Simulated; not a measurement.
# TaAs2: the cost of one run

Program: an electronic-structure code. Level of theory: DFT PBEsol, scalar-relativistic, plane waves, PAW. These are calculated values, not measurements.

1 further run of the same task is left out (set aside as unsound or not needed). Runs told in other sessions of the task aren't counted.

## Step 1: The starting structure

The structure is monoclinic, space group C2/m (No. 12). The conventional cell has a = 9.333 Å, b = 3.369 Å, c = 7.747 Å, α = 90.00°, β = 119.66°, γ = 90.00°. As (site symmetry m) has 1 As at 2.44 Å and 3 Ta at 2.65 Å in its first shell of neighbours. As (site symmetry m) has 5 Ta at 2.69 to 2.71 Å in its first shell of neighbours. Around Ta (site symmetry m) lie 8 As at 2.65 to 2.71 Å and 1 Ta at 2.99 Å.

Coordinates:

```
CELL_PARAMETERS angstrom
4.66665 -1.68441 0.00952
4.66665 1.68441 0.00952
-3.84667 0.00000 6.72413
ATOMIC_POSITIONS crystal
As 0.14028 0.14028 0.52736
As 0.85972 0.85972 0.47264
As 0.59451 0.59451 0.89135
As 0.40549 0.40549 0.10865
Ta 0.84299 0.84299 0.80471
Ta 0.15701 0.15701 0.19529
```

It goes back to an entry of the Materials Project.

It is the result of an earlier relaxation at this level (volume 17.64 Å³/atom; gap on the mesh: none (metal)).

## Step 2: The bulk in the cell of the plane

Input file input.yaml:

```yaml
crystal:
  lattice:
    - [3.3688149835, 0.0, 0.0]
    - [0.0, 8.693301943, 0.0]
    - [1.6844074917, 2.9526684024, 3.6137936648]
  atoms:
    - { symbol: As, position: [0.387077104, 0.5273566936, 0.2258457921] }
    - { symbol: As, position: [0.612922896, 0.4726433064, 0.7741542079] }
    - { symbol: As, position: [0.2968446413, 0.8913505409, 0.4063107175] }
    - { symbol: As, position: [0.7031553587, 0.1086494591, 0.5936892825] }
    - { symbol: Ta, position: [0.9617221012, 0.8047143579, 0.0765557976] }
    - { symbol: Ta, position: [0.0382778988, 0.1952856421, 0.9234442024] }
basis:
  ecutwfc: 420
kpoints:
  mp_grid: { grid: [10, 4, 10] }
hamiltonian:
  xc: pbesol
scf:
  occupations: { method: gaussian, width: 0.1 }
output:
  forces: true
  stress: true
  eigenvalues: true
  write_density: true
  write_potential: true
  elf: true
  volumetric_format: npy
```

On the command line:

```
$ dft run input.yaml --threads 8 --pin off --max-ram 15360MiB --backend cpu --events-out ev --progress --plain --runs-dir out
```

Q: Estimate wall time and peak memory on 8 threads of Intel Xeon at 2.50GHz (Skylake/Cascade Lake), shared host.

About 15 s, with a peak of 0.92 GiB.
